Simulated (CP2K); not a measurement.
# CH4ClGeNO (SMILES O=C[NH][GeH2][Cl]) at AM1

What is the vertical singlet–triplet gap of CH4ClGeNO at AM1? Input form: an ASE script.

The results are computed with CP2K 2026.2.

3 further runs of the same task are left out: 2 that didn't finish, 1 set aside as unsound or not needed.

## 1. The molecule

The species is CH4ClGeNO (9 atoms), meant as a singlet with charge 0. As SMILES, `O=C[NH][GeH2][Cl]`. The shape comes from GFN2-xTB, which is rough for such elements, and wasn't checked as a minimum. This is one conformer, not always the lowest.

Bond lengths: O1–C2 1.210 Å, C2–N3 1.339 Å, N3–Ge4 1.871 Å, Ge4–Cl5 2.078 Å, C2–H6 1.103 Å, N3–H7 1.008 Å, Ge4–H8 1.495 Å, Ge4–H9 1.511 Å. Some angles: O1–C2–N3 120.6°, C2–N3–Ge4 112.8°, N3–Ge4–Cl5 107.8°, O1–C2–H6 122.8°, N3–C2–H6 116.6°, C2–N3–H7 119.7°, Ge4–N3–H7 127.5°, N3–Ge4–H8 108.9°, N3–Ge4–H9 102.0°, Cl5–Ge4–H8 113.6°.

## 2. Energy and gradient at AM1

File molecule.xyz:

```xyz
9

O      0.295630     1.802310     0.202450
C      0.124990     0.982120     1.075460
N     -0.008780    -0.316300     0.774870
Ge     0.047490    -0.642780    -1.066550
Cl    -1.724920     0.062910    -1.890450
H      0.076240     1.249090     2.144160
H     -0.160880    -0.986640     1.512050
H      1.270920     0.001600    -1.635190
H      0.079310    -2.152300    -1.116800
```

File cp2k_ase.py:

```python
import numpy as np
from ase.io import read
from ase.calculators.cp2k import CP2K

atoms = read("molecule.xyz")
atoms.set_cell([13.0, 14.0, 14.0])
atoms.center()
template = """
&FORCE_EVAL
  METHOD Quickstep
  &DFT
    # Quickstep
    &QS
      METHOD AM1
      EPS_DEFAULT 1.0E-10
      &SE
        &COULOMB
          CUTOFF [angstrom] 50
          RC_RANGE [angstrom] 0
        &END COULOMB
        &EXCHANGE
          CUTOFF [angstrom] 50
          RC_RANGE [angstrom] 0
        &END EXCHANGE
      &END SE
    &END QS
    &POISSON
      PERIODIC NONE
      POISSON_SOLVER ANALYTIC
    &END POISSON
    # self-consistent field
    &SCF
      SCF_GUESS ATOMIC
      EPS_SCF 1.0E-06
      MAX_SCF 30
      &OT
        MINIMIZER CG
        PRECONDITIONER FULL_ALL
      &END OT
      &OUTER_SCF
        EPS_SCF 1.0E-06
        MAX_SCF 10
      &END OUTER_SCF
    &END SCF
    # extra output
    &PRINT
      &MOMENTS
        PERIODIC F
        REFERENCE COM
        MAX_MOMENT 1
      &END MOMENTS
      &MO_CUBES
        NLUMO 1
        NHOMO -1
        WRITE_CUBE F
      &END MO_CUBES
      &HIRSHFELD OFF
      &END HIRSHFELD
    &END PRINT
  &END DFT
  # structure
  &SUBSYS
  &END SUBSYS
&END FORCE_EVAL
"""
cp2k = CP2K(command="cp2k.psmp -s", label="calc", inp=template, basis_set=None, basis_set_file=None, potential_file=None, pseudo_potential=None, xc=None, cutoff=None, max_scf=None, charge=None, uks=False,
            force_eval_method=None, print_level="LOW", poisson_solver=None, stress_tensor=False)
atoms.calc = cp2k
e = atoms.get_potential_energy()
f = atoms.get_forces()
print(f"energy = {e:.6f} eV")
print("forces (eV/angstrom):")
for s, v in zip(atoms.get_chemical_symbols(), f):
    print(f"{s:2s} {v[0]:10.5f} {v[1]:10.5f} {v[2]:10.5f}")
```

The run is started by

```
$ OMP_NUM_THREADS=1 python cp2k_ase.py
```

Standard output:

```text
energy = -1167.863525 eV
forces (eV/angstrom):
O     0.63821    2.99432   -3.33964
C    -0.41344   -1.30759    3.53334
N    -0.41992   -1.95267   -0.03904
Ge    0.55674   -0.57768    1.14364
Cl   -0.90238    0.31295   -0.43166
H    -0.01380    0.13962    0.65211
H     0.13361    0.55126   -0.90728
H     0.50097    0.34017   -0.40861
H    -0.07999   -0.50038   -0.20287
```

calc.out:

```text
CP2K| version string:                                       CP2K version 2026.2
 CP2K| Input file name                                                  calc.inp

 GLOBAL| Basis set file name                                           BASIS_SET
 GLOBAL| Potential file name                                           POTENTIAL
 GLOBAL| Coordinate file name                                      __STD_INPUT__
 GLOBAL| Method name                                                        CP2K
 GLOBAL| Project name                                                       calc
 GLOBAL| Run type                                                   ENERGY_FORCE
 GLOBAL| FFT library                                                       FFTW3
 GLOBAL| Diagonalization library                                       ScaLAPACK
 GLOBAL| Global print level                                                  LOW
 GLOBAL| Total number of message passing processes                             1
 GLOBAL| Number of threads for this process                                    1
 GLOBAL| CPU model name                          AMD EPYC 7R43 64-Core Processor

 GENERATE|  Preliminary Number of Bonds generated:                             0
 GENERATE|  Achieved consistency in connectivity generation.

 *** WARNING in qs_kind_types.F:2264 :: Information provided in the input ***
 *** file regarding BASIS for KIND <O> will be ignored!                   ***

 *** WARNING in qs_kind_types.F:2264 :: Information provided in the input ***
 *** file regarding BASIS for KIND <C> will be ignored!                   ***

 *** WARNING in qs_kind_types.F:2264 :: Information provided in the input ***
 *** file regarding BASIS for KIND <N> will be ignored!                   ***

 *** WARNING in qs_kind_types.F:2264 :: Information provided in the input ***
 *** file regarding BASIS for KIND <Ge> will be ignored!                  ***

 *** WARNING in qs_kind_types.F:2264 :: Information provided in the input ***
 *** file regarding BASIS for KIND <Cl> will be ignored!                  ***

 *** WARNING in qs_kind_types.F:2264 :: Information provided in the input ***
 *** file regarding BASIS for KIND <H> will be ignored!                   ***

                                   2008 - 2015

 SEMIEMPIRICAL|                             Coulomb Integral cutoff/taper values
 SEMIEMPIRICAL| Cutoff [a.u.]                                             94.486
 SEMIEMPIRICAL| Taper  [a.u.]                                             94.486
 SEMIEMPIRICAL| Range  [a.u.]                                              0.000

 SEMIEMPIRICAL|                            Exchange Integral cutoff/taper values
 SEMIEMPIRICAL| Cutoff [a.u.]                                             94.486
 SEMIEMPIRICAL| Taper  [a.u.]                                             94.486
 SEMIEMPIRICAL| Range  [a.u.]                                              0.000

 TOTAL NUMBERS AND MAXIMUM NUMBERS

  Total number of            - Atomic kinds:                                   6
                             - Atoms:                                          9
                             - Shell sets:                                    14
                             - Shells:                                        14
                             - Primitive Cartesian functions:                 84
                             - Cartesian basis functions:                     24
                             - Spherical basis functions:                     24

  Maximum angular momentum of the orbital basis functions:                     1

 SCF PARAMETERS         Density guess:                                    ATOMIC
                        --------------------------------------------------------
                        max_scf:                                              30
                        max_scf_history:                                       0
                        max_diis:                                              4
                        --------------------------------------------------------
                        eps_scf:                                        1.00E-06
                        eps_scf_history:                                0.00E+00
                        eps_diis:                                       0.00E+00
                        eps_eigval:                                     1.00E-05
                        --------------------------------------------------------
                        level_shift [a.u.]:                             0.000000
                        --------------------------------------------------------
                        Outer loop SCF in use
                        No variables optimised in outer loop
                        eps_scf                                         1.00E-06
                        max_scf                                               10
                        No outer loop optimization
                        step_size                                       5.00E-01

 Extrapolation method: initial_guess

 Number of electrons:                                                         30
 Number of occupied orbitals:                                                 15
 Number of molecular orbitals:                                                15

 Number of orbital functions:                                                 24
 Number of independent orbital functions:                                     24

 SCF WAVEFUNCTION OPTIMIZATION

  ----------------------------------- OT ---------------------------------------
  Minimizer      : CG                  : conjugate gradient
  Preconditioner : FULL_ALL            : diagonalization, state selective
  Precond_solver : DEFAULT
  Line search    : 2PNT                : 2 energies, one gradient
  stepsize       :    0.15000000                  energy_gap     :    0.08000000
  eps_taylor     :   0.10000E-15                  max_taylor     :             4
  ----------------------------------- OT ---------------------------------------

  Step     Update method      Time    Convergence         Total energy    Change
  ------------------------------------------------------------------------------
     1 OT CG       0.15E+00    0.0     0.31699538       -38.2479275673 -3.82E+01
     - OT LS       0.16E+00    0.0                      -41.0676823228
     2 OT CG       0.16E+00    0.0     0.23552471       -41.0261621450 -2.78E+00
     - OT LS       0.50E-01    0.0                      -39.8110781771
     3 OT CG       0.50E-01    0.0     0.22843585       -41.3439152640 -3.18E-01
     - OT LS       0.90E-01    0.0                      -42.0037531063
     4 OT CG       0.90E-01    0.0     0.12693407       -42.0876974627 -7.44E-01
     - OT LS       0.97E-01    0.0                      -42.3030259336
     5 OT CG       0.97E-01    0.0     0.11745715       -42.3036629653 -2.16E-01
     - OT LS       0.99E-01    0.0                      -42.5472366287
     6 OT CG       0.99E-01    0.0     0.10142444       -42.5467982907 -2.43E-01
     - OT LS       0.81E-01    0.0                      -42.6795804657
     7 OT CG       0.81E-01    0.0     0.08122633       -42.6924393849 -1.46E-01
     - OT LS       0.79E-01    0.0                      -42.7840654387
     8 OT CG       0.79E-01    0.0     0.05200695       -42.7841436111 -9.17E-02
     - OT LS       0.13E+00    0.0                      -42.8375834549
     9 OT CG       0.13E+00    0.0     0.04259663       -42.8465068572 -6.24E-02
     - OT LS       0.11E+00    0.0                      -42.8788587817
    10 OT CG       0.11E+00    0.0     0.03251122       -42.8804383310 -3.39E-02
     - OT LS       0.84E-01    0.0                      -42.8953237174
    11 OT CG       0.84E-01    0.0     0.01978126       -42.8965418225 -1.61E-02
     - OT LS       0.13E+00    0.0                      -42.9045252906
    12 OT CG       0.13E+00    0.0     0.01470721       -42.9056019699 -9.06E-03
     - OT LS       0.11E+00    0.0                      -42.9099427571
    13 OT CG       0.11E+00    0.0     0.01045935       -42.9100198669 -4.42E-03
     - OT LS       0.14E+00    0.0                      -42.9126442292
    14 OT CG       0.14E+00    0.0     0.00817529       -42.9127229582 -2.70E-03
[... 19 lines of this table left out ...]
    24 OT CG       0.14E+00    0.0     0.00127186       -42.9176716936 -4.90E-05
     - OT LS       0.17E+00    0.0                      -42.9177195621
    25 OT CG       0.17E+00    0.0     0.00121061       -42.9177206995 -4.90E-05
     - OT LS       0.14E+00    0.0                      -42.9177556905
    26 OT CG       0.14E+00    0.0     0.00116366       -42.9177572960 -3.66E-05
     - OT LS       0.13E+00    0.0                      -42.9177874840
    27 OT CG       0.13E+00    0.0     0.00110166       -42.9177878367 -3.05E-05
     - OT LS       0.16E+00    0.0                      -42.9178207978
    28 OT CG       0.16E+00    0.0     0.00102255       -42.9178222102 -3.44E-05
     - OT LS       0.16E+00    0.0                      -42.9178529433
    29 OT CG       0.16E+00    0.0     0.00106081       -42.9178529793 -3.08E-05
     - OT LS       0.15E+00    0.0                      -42.9178840916
    30 OT CG       0.15E+00    0.0     0.00104962       -42.9178841732 -3.12E-05

  Leaving inner SCF loop after reaching    30 steps.

  Core-core repulsion energy [eV]:                           2084.18630154230232
  Core Hamiltonian energy [eV]:                             -1907.74308699028506
  Two-electron integral energy [eV]:                        -2688.59647020016564
  Electronic energy [eV]:                                   -3252.04132209036788

  Total energy [eV]:                                        -1167.85502054806557

  Atomic reference energy [eV]:                              1164.88467188143409
  Heat of formation [kcal/mol]:                               -68.49787293134634

  outer SCF iter =    1 RMS gradient =   0.10E-02 energy =        -42.9178841732

  ----------------------------------- OT ---------------------------------------
  Minimizer      : CG                  : conjugate gradient
  Preconditioner : FULL_ALL            : diagonalization, state selective
  Precond_solver : DEFAULT
  Line search    : 2PNT                : 2 energies, one gradient
  stepsize       :    0.15000000                  energy_gap     :    0.08000000
  eps_taylor     :   0.10000E-15                  max_taylor     :             4
  ----------------------------------- OT ---------------------------------------

  Step     Update method      Time    Convergence         Total energy    Change
  ------------------------------------------------------------------------------
     1 OT CG       0.15E+00    0.0     0.00196129       -42.9179169030 -3.27E-05
     - OT LS       0.39E+00    0.0                      -42.9180842131
     2 OT CG       0.39E+00    0.0     0.00037939       -42.9181837372 -2.67E-04
     - OT LS       0.44E+00    0.0                      -42.9181948679
     3 OT CG       0.44E+00    0.0     0.00012928       -42.9181950174 -1.13E-05
     - OT LS       0.48E+00    0.0                      -42.9181964509
     4 OT CG       0.48E+00    0.0     0.00005574       -42.9181964636 -1.45E-06
     - OT LS       0.38E+00    0.0                      -42.9181966630
     5 OT CG       0.38E+00    0.0     0.00001867       -42.9181966773 -2.14E-07
     - OT LS       0.40E+00    0.0                      -42.9181967020
     6 OT CG       0.40E+00    0.0     0.00000560       -42.9181967020 -2.48E-08
     - OT LS       0.44E+00    0.0                      -42.9181967045
     7 OT CG       0.44E+00    0.0     0.00000145       -42.9181967045 -2.47E-09
     - OT LS       0.45E+00    0.0                      -42.9181967047
     8 OT CG       0.45E+00    0.0     0.00000038       -42.9181967047 -1.70E-10

  *** SCF run converged in     8 steps ***

  Core-core repulsion energy [eV]:                           2084.18630154230232
  Core Hamiltonian energy [eV]:                             -1907.87467086522179
  Two-electron integral energy [eV]:                        -2688.35031127889215
  Electronic energy [eV]:                                   -3252.04982650466809

  Total energy [eV]:                                        -1167.86352496236555

  Atomic reference energy [eV]:                              1164.88467188143409
  Heat of formation [kcal/mol]:                               -68.69398939963148

  outer SCF iter =    2 RMS gradient =   0.38E-06 energy =        -42.9181967047
  outer SCF loop converged in   2 iterations or   74 steps

 SE_DIPOLE| Dipole type                                             non-periodic
 SE_DIPOLE| Moment [a.u.]          -0.56294680       1.26884429      -0.98185029
 SE_DIPOLE| Moment [Debye]         -1.43086790       3.22508019      -2.49561428
 SE_DIPOLE| Derivative [a.u.]       0.00000000       0.00000000       0.00000000

 *** WARNING in qs_scf_post_se.F:140 :: Printing of MO cube files not ***
 *** implemented for Semi-Empirical method.                           ***

 ENERGY| Total FORCE_EVAL ( QS ) energy [hartree]            -42.918196704695653

 -------------------------------------------------------------------------------
 -                                                                             -
 -                                T I M I N G                                  -
 -                                                                             -
 -------------------------------------------------------------------------------
 SUBROUTINE                       CALLS  ASD         SELF TIME        TOTAL TIME
                                MAXIMUM       AVERAGE  MAXIMUM  AVERAGE  MAXIMUM
 CP2K                                 1  1.0    0.027    0.027    0.533    0.533
 qs_forces                            1  2.0    0.000    0.000    0.492    0.492
 qs_energies                          1  3.0    0.000    0.000    0.489    0.489
 scf_env_do_scf                       1  4.0    0.000    0.000    0.486    0.486
 scf_env_do_scf_inner_loop           74  5.0    0.002    0.002    0.474    0.474
 qs_scf_new_mos                      74  6.0    0.000    0.000    0.433    0.433
 qs_scf_loop_do_ot                   74  7.0    0.000    0.000    0.433    0.433
 ot_scf_mini                         74  8.0    0.000    0.000    0.404    0.404
 dbcsr_multiply_generic            1071 11.0    0.020    0.020    0.376    0.376
 ot_mini                             74  9.0    0.000    0.000    0.217    0.217
 qs_ot_get_derivative                38 10.0    0.000    0.000    0.181    0.181
 make_m2s                          2142 12.0    0.011    0.011    0.173    0.173
 qs_ot_get_p                         76  8.9    0.000    0.000    0.135    0.135
 qs_ot_get_derivative_diag           29 11.0    0.000    0.000    0.103    0.103
 make_images                       2142 13.0    0.029    0.029    0.102    0.102
 -------------------------------------------------------------------------------

 -------------------------------------------------------------------------------
```

Wall time 2 s (1 thread of AMD EPYC 7R43 (Zen 3), shared host); peak memory 0.18 GiB.

[end of part 1 of 2]
